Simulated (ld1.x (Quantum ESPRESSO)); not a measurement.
# An ultrasoft potential for vanadium, from input to tests

Aim: build the potential from the settings below, then test how well it stands in for the atom: other configurations, scattering, ghost states and the plane-wave cutoff that it needs.

Program: ld1.x (Quantum ESPRESSO) 7.5. Reference atom: PBE, scalar-relativistic, spherical and spin-unpolarised. All values are calculated.

## Step 1: The design

Typed settings, in words:

```json
{
  "element": "vanadium (V, Z = 23)",
  "type": "ultrasoft",
  "frozen core": "[Ne]",
  "valence charge": "13",
  "reference configuration": "3s2 3p6 3d3 4s2 4p0",
  "partial waves": "3s (bound): rcut 1.40, rcutus 1.55 bohr; 4s (bound): rcut 1.40, rcutus 1.55 bohr; 3p (bound): rcut 1.70, rcutus 1.95 bohr; 4p (bound, empty): rcut 1.70, rcutus 1.95 bohr; 3d (bound): rcut 1.40, rcutus 1.55 bohr; 3d channel at 1.35 Ry: rcut 1.40, rcutus 1.55 bohr",
  "local potential": "all-electron potential smoothed inside 1.50 bohr (lloc = -1)",
  "core correction": "a·sin(br)/r model core, default radius (core density twice the valence density)",
  "augmentation charge": "PSQ, inside the norm-conserving radii"
}
```

The outer shells as boxes (Hund's rule for the drawing; the calculation is spin-unpolarised):

```
[Ne] core
3s [↑↓]
3p [↑↓][↑↓][↑↓]
3d [↑ ][↑ ][↑ ][  ][  ]
4s [↑↓]
4p [  ][  ][  ]
```

An earlier all-electron run gives the scale for the radii.

All-electron outer shells of the reference configuration (PBE, scalar-relativistic, ld1.x):

```
shell  level (eV)  outermost node (bohr)  outermost maximum (bohr)
   2s     -602.64                   0.09                      0.26
   2p     -503.16                      –                      0.21
   3s      -70.24                   0.38                      0.82
   3p      -44.04                   0.35                      0.84
   3d       -5.16                      –                      0.90
   4s       -4.70                   1.17                      2.76
   4p       -1.44                   1.30                      3.63
```

## Step 2: The generation run

The input, V.in:

```
 &input
   title='V', zed=23., rel=1, dft='PBE', iswitch=3,
   config='[Ar] 3d3 4s2 4p0',
   nld=3, rlderiv=2.15, eminld=-7.0, emaxld=5.0, deld=0.02
 /
 &inputp
   pseudotype=3, tm=.true., lloc=-1, rcloc=1.50,
   nlcc=.true.,
   which_augfun='PSQ', rmatch_augfun_nc=.true.,
   file_pseudopw='V.UPF', file_wfcaegen='ae.wfc', file_wfcncgen='nc.wfc', file_beta='beta', file_chi='chi', file_wfcusgen='us.wfc'
 /
6
3S  1  0   2.00   0.00  1.40  1.55  0.0
4S  2  0   2.00   0.00  1.40  1.55  0.0
3P  2  1   6.00   0.00  1.70  1.95  0.0
4P  3  1   0.00   0.00  1.70  1.95  0.0
3D  3  2   3.00   0.00  1.40  1.55  0.0
3D  3  2   0.00   1.35  1.40  1.55  0.0
 &test
   configts(1)='3s2 3p6 3d3 4s2 4p0'
 /
```

Launch:

```
$ ld1.x < V.in > V.out
```

What the program wrote to V.out (without the banner and most projector matrices):

```text
     Program LD1 v.7.5
     --------------------------- All-electron run ----------------------------

     V
     scalar relativistic calculation

     atomic number is 23.00
     dft =PBE   lsd =0 sic =0 latt =0  beta=0.20 tr2=1.0E-14
     Exchange-correlation= PBE
                           (   1   4   3   4   0   0   0)
     mesh =1181 r(mesh) = 100.93793 a.u. xmin = -7.00 dx = 0.01250
     1 Ry =  13.60569312 eV, c = 137.03599908

     n l     nl                  e(Ry)          e(Ha)          e(eV)
     1 0     1S 1( 2.00)      -394.2962      -197.1481     -5364.6728
     2 0     2S 1( 2.00)       -44.2933       -22.1466      -602.6404
     2 1     2P 1( 6.00)       -36.9815       -18.4907      -503.1587
     3 0     3S 1( 2.00)        -5.1622        -2.5811       -70.2352
     3 1     3P 1( 6.00)        -3.2370        -1.6185       -44.0412
     3 2     3D 1( 3.00)        -0.3796        -0.1898        -5.1645
     4 0     4S 1( 2.00)        -0.3456        -0.1728        -4.7020
     4 1     4P 1( 0.00)        -0.1061        -0.0531        -1.4439

     final scf error:  5.3E-15 reached in  29 iterations

     Etot =   -1898.012815 Ry,    -949.006408 Ha,  -25823.779905 eV

     Ekin =    1915.596250 Ry,     957.798125 Ha,   26063.014723 eV
     Encl =   -4517.437358 Ry,   -2258.718679 Ha,  -61462.866400 eV
     Eh   =     794.052679 Ry,     397.026339 Ha,   10803.637071 eV
     Exc  =     -90.224385 Ry,     -45.112193 Ha,   -1227.565299 eV

     normalization and overlap integrals

     s(1S/1S) =  1.000000  <r> =   0.0664  <r2> =    0.0059  r(max) =   0.0435
     s(2S/2S) =  1.000000  <r> =   0.3082  <r2> =    0.1123  r(max) =   0.2565
     s(2P/2P) =  1.000000  <r> =   0.2741  <r2> =    0.0926  r(max) =   0.2074
     s(3S/3S) =  1.000000  <r> =   0.9484  <r2> =    1.0380  r(max) =   0.8204
     s(3P/3P) =  1.000000  <r> =   1.0166  <r2> =    1.2187  r(max) =   0.8411
     s(3D/3D) =  1.000000  <r> =   1.4490  <r2> =    2.8547  r(max) =   0.8954
     s(4S/4S) =  1.000000  <r> =   3.3503  <r2> =   12.9900  r(max) =   2.7580
     s(4P/4P) =  1.000000  <r> =   4.7239  <r2> =   26.4989  r(max) =   3.6310

     ------------------------ End of All-electron run ------------------------

     --------------------- Generating US pseudopotential ---------------------

      Generating local potential from pseudized AE potential:
      Matching radius rcloc =   1.5000

      Local pseudo, rcloc= 1.514 Estimated cut-off energy=    10.81 Ry

      Computing core charge for nlcc:

       r > 0.48 : true rho core
       r < 0.48 : rho core = a sin(br)/r    a=  28.42  b=   5.54

      Integrated core pseudo-charge :   3.26
      Wfc-us  3S rcutus= 1.552  Estimated cut-off energy=    22.42 Ry
      Wfc-us  4S rcutus= 1.552  Estimated cut-off energy=    45.67 Ry
      Wfc-us  3P rcutus= 1.944  Estimated cut-off energy=    22.83 Ry
      Wfc-us  4P rcutus= 1.944  Estimated cut-off energy=    43.34 Ry
      Wfc-us  3D rcutus= 1.552  Estimated cut-off energy=    47.55 Ry
      Wfc-us  3D rcutus= 1.552  Estimated cut-off energy=    69.32 Ry

     Q pseudized with Bessel functions
     Expected ecutrho=     205.7322 due to l1=  2   l2=  2

     ------------------- End of pseudopotential generation -------------------

     [... the all-electron block is printed once more ...]


     Computing logarithmic derivative in   2.16144
     Computing logarithmic derivative in   2.16144
     Computing the partial wave expansion
     R is outside the sphere for l=    0 j= 0.00
     R is outside the sphere for l=    0 j= 0.00
     R is outside the sphere for l=    1 j= 0.00
     R is outside the sphere for l=    1 j= 0.00
     R is outside the sphere for l=    2 j= 0.00
     R is outside the sphere for l=    2 j= 0.00

     ---------------------- Testing the pseudopotential ----------------------

     V
     scalar relativistic calculation

     atomic number is 23.00   valence charge is 13.00
     dft =PBE   lsd =0 sic =0 latt =0  beta=0.20 tr2=1.0E-14
     mesh =1181 r(mesh) = 100.93793 xmin = -7.00 dx = 0.01250

     n l     nl             e AE (Ry)        e PS (Ry)    De AE-PS (Ry)
     1 0     3S   1( 2.00)       -5.16220       -5.16219       -0.00001
     2 1     3P   1( 6.00)       -3.23697       -3.23696       -0.00001
     3 2     3D   1( 3.00)       -0.37958       -0.37958       -0.00001
     2 0     4S   1( 2.00)       -0.34559       -0.34558       -0.00001
     3 1     4P   1( 0.00)       -0.10613       -0.10612       -0.00001

     eps = 2.3E-15  iter =  6

     Etot =   -1898.012815 Ry,    -949.006408 Ha,  -25823.779905 eV
     Etotps =  -154.468084 Ry,     -77.234042 Ha,   -2101.645350 eV

     Ekin =      33.447507 Ry,      16.723753 Ha,     455.076512 eV
     Encl =    -296.112091 Ry,    -148.056046 Ha,   -4028.810244 eV
     Ehrt =     118.109651 Ry,      59.054825 Ha,    1606.963663 eV
     Ecxc =     -28.105336 Ry,     -14.052668 Ha,    -382.392579 eV
     (Ecc =      -9.102722 Ry,      -4.551361 Ha,    -123.848836 eV)
     Epseu=      18.192186 Ry,       9.096093 Ha,     247.517298 eV

     ---------------------- End of pseudopotential test ----------------------
```

Wall time 3.9 s (1 thread, shared host). (Generation and the later configuration tests together.)

Partial waves on a coarse radial grid (AE all-electron, PS pseudo):

| r (bohr) | 3s AE | 3s PS |
| --- | --- | --- |
| 0.098 | -0.0958 | 0.2653 |
| 0.195 | -0.5945 | 0.5141 |
| 0.292 | -0.4155 | 0.7365 |
| 0.390 | 0.0551 | 0.9238 |
| 0.488 | 0.5196 | 1.0659 |
| 0.585 | 0.8585 | 1.1579 |
| 0.682 | 1.0585 | 1.2012 |
| 0.780 | 1.1406 | 1.1987 |
| 0.878 | 1.1348 | 1.1557 |
| 0.975 | 1.0735 | 1.0820 |
| 1.072 | 0.9811 | 0.9865 |
| 1.170 | 0.8734 | 0.8779 |
| 1.268 | 0.7631 | 0.7661 |
| 1.365 | 0.6583 | 0.6596 |
| 1.463 | 0.5607 | 0.5609 |
| 1.560 | 0.4743 | 0.4743 |
| 1.658 | 0.3977 | 0.3977 |
| 1.755 | 0.3322 | 0.3322 |
| 1.852 | 0.2762 | 0.2762 |
| 1.950 | 0.2283 | 0.2283 |
| 2.047 | 0.1885 | 0.1885 |
| 2.145 | 0.1549 | 0.1549 |
| 2.242 | 0.1273 | 0.1273 |
| 2.340 | 0.1041 | 0.1041 |
| 2.438 | 0.0851 | 0.0851 |
| 2.535 | 0.0696 | 0.0696 |

## Step 3: Configuration tests

The input, V.test.in:

```
 &input
   title='V', zed=23., rel=1, dft='PBE', iswitch=2,
   config='[Ar] 3d3 4s2 4p0'
 /
 &test
   file_pseudo='V.UPF', nconf=8,
   configts(1)='3s2 3p6 3d3 4s2 4p0',
   configts(2)='3s2 3p6 3d3 4s1 4p0',
   configts(3)='3s2 3p6 3d3 4s0 4p0',
   configts(4)='3s2 3p6 3d2 4s0 4p0',
   configts(5)='3s2 3p6 3d3 4s0 4p1',
   configts(6)='3s2 3p6 3d3 4s1 4p1',
   configts(7)='3s2 3p6 3d2 4s2 4p1',
   configts(8)='3s2 3p6 3d4 4s0 4p0'
 /
```

Launch:

```
$ ld1.x < V.test.in > V.test.out
```

V.test.out, the pseudopotential blocks:

```text
     ---------------------- Testing the pseudopotential ----------------------

     V
     scalar relativistic calculation

     atomic number is 23.00   valence charge is 13.00
     dft =PBE   lsd =0 sic =0 latt =0  beta=0.20 tr2=1.0E-14
     mesh =1181 r(mesh) = 100.93793 xmin = -7.00 dx = 0.01250

     n l     nl             e AE (Ry)        e PS (Ry)    De AE-PS (Ry)
     1 0     3S   1( 2.00)       -5.16220       -5.16219       -0.00001
     2 1     3P   1( 6.00)       -3.23697       -3.23696       -0.00001
     3 2     3D   1( 3.00)       -0.37958       -0.37958       -0.00001
     2 0     4S   1( 2.00)       -0.34559       -0.34558       -0.00001
     3 1     4P   1( 0.00)       -0.10613       -0.10612       -0.00001

     eps = 2.3E-15  iter =  6

     Etot =   -1898.012815 Ry,    -949.006408 Ha,  -25823.779905 eV
     Etotps =  -154.468084 Ry,     -77.234042 Ha,   -2101.645350 eV

     Ekin =      33.447507 Ry,      16.723753 Ha,     455.076512 eV
     Encl =    -296.112091 Ry,    -148.056046 Ha,   -4028.810244 eV
     Ehrt =     118.109651 Ry,      59.054825 Ha,    1606.963663 eV
     Ecxc =     -28.105336 Ry,     -14.052668 Ha,    -382.392579 eV
     (Ecc =      -9.102722 Ry,      -4.551361 Ha,    -123.848836 eV)
     Epseu=      18.192186 Ry,       9.096093 Ha,     247.517298 eV

     ---------------------- End of pseudopotential test ----------------------

     ---------------------- Testing the pseudopotential ----------------------

     V
     [...]
     n l     nl             e AE (Ry)        e PS (Ry)    De AE-PS (Ry)
     1 0     3S   1( 2.00)       -5.72074       -5.71666       -0.00408
     2 1     3P   1( 6.00)       -3.79624       -3.79242       -0.00383
     3 2     3D   1( 3.00)       -0.92848       -0.92612       -0.00235
     2 0     4S   1( 1.00)       -0.80115       -0.80332        0.00217
     3 1     4P   1( 0.00)       -0.50232       -0.50630        0.00398

     eps = 8.7E-15  iter =  9

     Etot =   -1897.444328 Ry,    -948.722164 Ha,  -25816.045246 eV
     Etotps =  -153.898794 Ry,     -76.949397 Ha,   -2093.899768 eV
     dEtot_ae =       0.568487 Ry
     dEtot_ps =       0.569290 Ry,   Delta E=      -0.000803 Ry

     [...]
     ---------------------- End of pseudopotential test ----------------------

     ---------------------- Testing the pseudopotential ----------------------

     V
     [...]
     n l     nl             e AE (Ry)        e PS (Ry)    De AE-PS (Ry)
     1 0     3S   1( 2.00)       -6.37798       -6.36543       -0.01255  !
     2 1     3P   1( 6.00)       -4.45281       -4.44108       -0.01173  !
     3 2     3D   1( 3.00)       -1.56677       -1.55975       -0.00702  !
     2 0     4S   1( 0.00)       -1.30829       -1.32077        0.01248  !
     3 1     4P   1( 0.00)       -0.95286       -0.97999        0.02713  !

     eps = 5.0E-15  iter = 10

     Etot =   -1896.393594 Ry,    -948.196797 Ha,  -25801.749287 eV
     Etotps =  -152.841880 Ry,     -76.420940 Ha,   -2079.519713 eV
     dEtot_ae =       1.619221 Ry
     dEtot_ps =       1.626204 Ry,   Delta E=      -0.006984 Ry

     [...]
     ---------------------- End of pseudopotential test ----------------------

     ---------------------- Testing the pseudopotential ----------------------

     V
     [...]
     n l     nl             e AE (Ry)        e PS (Ry)    De AE-PS (Ry)
     1 0     3S   1( 2.00)       -7.62866       -7.58206       -0.04660  !
     2 1     3P   1( 6.00)       -5.68090       -5.63971       -0.04119  !
     3 2     3D   1( 2.00)       -2.71620       -2.67673       -0.03946  !
     2 0     4S   1( 0.00)       -2.04038       -2.03136       -0.00902  !
     3 1     4P   1( 0.00)       -1.60409       -1.72635        0.12226  !

     eps = 1.2E-15  iter = 12

     Etot =   -1894.269646 Ry,    -947.134823 Ha,  -25772.851499 eV
     Etotps =  -150.743624 Ry,     -75.371812 Ha,   -2050.971488 eV
     dEtot_ae =       3.743169 Ry
     dEtot_ps =       3.724460 Ry,   Delta E=       0.018709 Ry

     [...]
     ---------------------- End of pseudopotential test ----------------------

     ---------------------- Testing the pseudopotential ----------------------

     V
     [...]
     n l     nl             e AE (Ry)        e PS (Ry)    De AE-PS (Ry)
     1 0     3S   1( 2.00)       -5.81460       -5.80139       -0.01320  !
     2 1     3P   1( 6.00)       -3.88968       -3.87662       -0.01306  !
     3 2     3D   1( 3.00)       -1.01479       -1.00375       -0.01103  !
     2 0     4S   1( 0.00)       -0.85381       -0.85047       -0.00334
     3 1     4P   1( 1.00)       -0.54932       -0.54967        0.00035

     eps = 5.9E-15  iter = 11

     Etot =   -1897.142618 Ry,    -948.571309 Ha,  -25811.940268 eV
     Etotps =  -153.599789 Ry,     -76.799894 Ha,   -2089.831586 eV
     dEtot_ae =       0.870197 Ry
     dEtot_ps =       0.868296 Ry,   Delta E=       0.001902 Ry

     [...]
     ---------------------- End of pseudopotential test ----------------------

     ---------------------- Testing the pseudopotential ----------------------

     V
     [...]
     n l     nl             e AE (Ry)        e PS (Ry)    De AE-PS (Ry)
     1 0     3S   1( 2.00)       -5.26665       -5.26693        0.00028
     2 1     3P   1( 6.00)       -3.34152       -3.34155        0.00003
     3 2     3D   1( 3.00)       -0.47760       -0.47727       -0.00032
     2 0     4S   1( 1.00)       -0.40662       -0.40598       -0.00065
     3 1     4P   1( 1.00)       -0.15422       -0.15406       -0.00016

     eps = 2.4E-15  iter = 15

     Etot =   -1897.766799 Ry,    -948.883399 Ha,  -25820.432680 eV
     Etotps =  -154.222251 Ry,     -77.111126 Ha,   -2098.300625 eV
     dEtot_ae =       0.246017 Ry
     dEtot_ps =       0.245833 Ry,   Delta E=       0.000184 Ry

     [...]
     ---------------------- End of pseudopotential test ----------------------
```

2 tests gave no usable energy difference (3s2 3p6 3d2 4s2 4p1; 3s2 3p6 3d4 4s0 4p0); the test run stopped with "negative rho".

Excitation and ionisation energies from 3s2 3p6 3d3 4s2 4p0, with the error of the potential.

```tsv
valence configuration	charge	ΔE all-electron (eV)	error AE − PS (meV)
3s2 3p6 3d3 4s1 4p0	+1	7.735	-11
3s2 3p6 3d3 4s0 4p0	+2	22.031	-95
3s2 3p6 3d2 4s0 4p0	+3	50.928	+255
3s2 3p6 3d3 4s0 4p1	+1	11.840	+26
3s2 3p6 3d3 4s1 4p1	0	3.347	+2.5
```

## Step 4: Logarithmic derivatives

Taken from the files of the generation run. The phase is arctan(r·u′/u) with u = r·R, unwrapped, with energies in Ry. A pole is an energy at which the radial function vanishes at the test radius. The pseudo phase is shifted by a multiple of π to meet the all-electron one at the reference energy. Levels narrower than the energy grid can be missing from the poles. Left out: p, where the overlap operator is not positive , so their phases aren't trusted. The last column is the largest difference on the grid between −1 and +1 Ry.

| channel | radius (bohr) | reference (Ry) | poles AE | poles PS | window around the reference with phases within 0.05 rad (Ry) | largest difference near zero (rad) |
| --- | --- | --- | --- | --- | --- | --- |
| s | 2.16 | -0.35 | -5.07, 4.63 | -5.07, 4.69 | the whole range | 0.001 |
| d | 2.16 | -0.38 | 0.12 | 0.12 | the whole range | 0.000 |

Phases (rad) along the scan:

| E (Ry) | s AE | s PS | d AE | d PS |
| --- | --- | --- | --- | --- |
| -7.00 | 1.364 | 1.364 | 1.396 | 1.396 |
| -6.48 | 1.346 | 1.346 | 1.389 | 1.389 |
| -5.96 | 1.312 | 1.312 | 1.382 | 1.382 |
| -5.44 | 1.149 | 1.149 | 1.373 | 1.373 |
| -4.92 | -1.671 | -1.671 | 1.362 | 1.362 |
| -4.40 | -1.762 | -1.762 | 1.350 | 1.350 |
| -3.88 | -1.798 | -1.798 | 1.335 | 1.335 |
| -3.36 | -1.829 | -1.829 | 1.315 | 1.315 |
| -2.84 | -1.862 | -1.862 | 1.290 | 1.290 |
| -2.32 | -1.903 | -1.903 | 1.254 | 1.255 |
| -1.80 | -1.959 | -1.959 | 1.197 | 1.197 |
| -1.28 | -2.042 | -2.041 | 1.077 | 1.077 |
| -0.76 | -2.177 | -2.177 | 0.604 | 0.604 |
| -0.24 | -2.434 | -2.434 | -1.245 | -1.245 |
| 0.28 | -2.961 | -2.960 | -1.640 | -1.640 |
| 0.80 | -3.692 | -3.690 | -1.780 | -1.780 |
| 1.32 | -4.151 | -4.150 | -1.891 | -1.891 |
| 1.84 | -4.375 | -4.373 | -2.033 | -2.033 |
| 2.36 | -4.497 | -4.496 | -2.281 | -2.281 |
| 2.88 | -4.574 | -4.572 | -2.827 | -2.826 |
| 3.40 | -4.628 | -4.626 | -3.674 | -3.671 |
| 3.92 | -4.668 | -4.666 | -4.171 | -4.168 |
| 4.44 | -4.702 | -4.699 | -4.392 | -4.389 |
| 4.96 | -4.730 | -4.727 | -4.509 | -4.507 |

## Step 5: Plane-wave convergence, by spherical Bessel functions

A separate test, outside the generator: the pseudo-atom's Hamiltonian at the reference potential is diagonalised in spherical Bessel functions j_l(qr) that vanish at 20 bohr, with q² up to the cutoff.

No cutoffs are read. The overlap operator is not positive in p (lowest eigenvalue -1.831), so the test is not defined there. The ghost test is not conclusive.

## Step 6: Results

| quantity | value |
| --- | --- |
| cutoffs | not determined |
| bound ghosts | not determined |
| largest test error (AE − PS) | +255 meV, for 3s2 3p6 3d2 4s0 4p0 (2 tests unsolved) |
| largest phase difference near zero energy, channels read | 0.001 rad |
| lowest eigenvalue of the overlap (Bessel basis) | -1.831 (p) |
| density cutoff estimated by the generator | 206 Ry |

**Reading.** The overlap operator is not positive definite in p, so a plane-wave run would break down once the basis is large enough. By total energies transferability is poor: the largest error is 255 meV on 50.9 eV, for 3s2 3p6 3d2 4s0 4p0. That test lies far up in energy; among those under 40 eV, nearer to bonding, the largest error is 95 meV. The test run broke off, so later configurations gave nothing; the verdict rests on few tests. No cutoffs are read. Ghosts could not be judged. Near zero energy the phases of the channels with partial waves that could be evaluated agree within 0.001 rad. These are tests on the free atom; a crystal test is still owed.
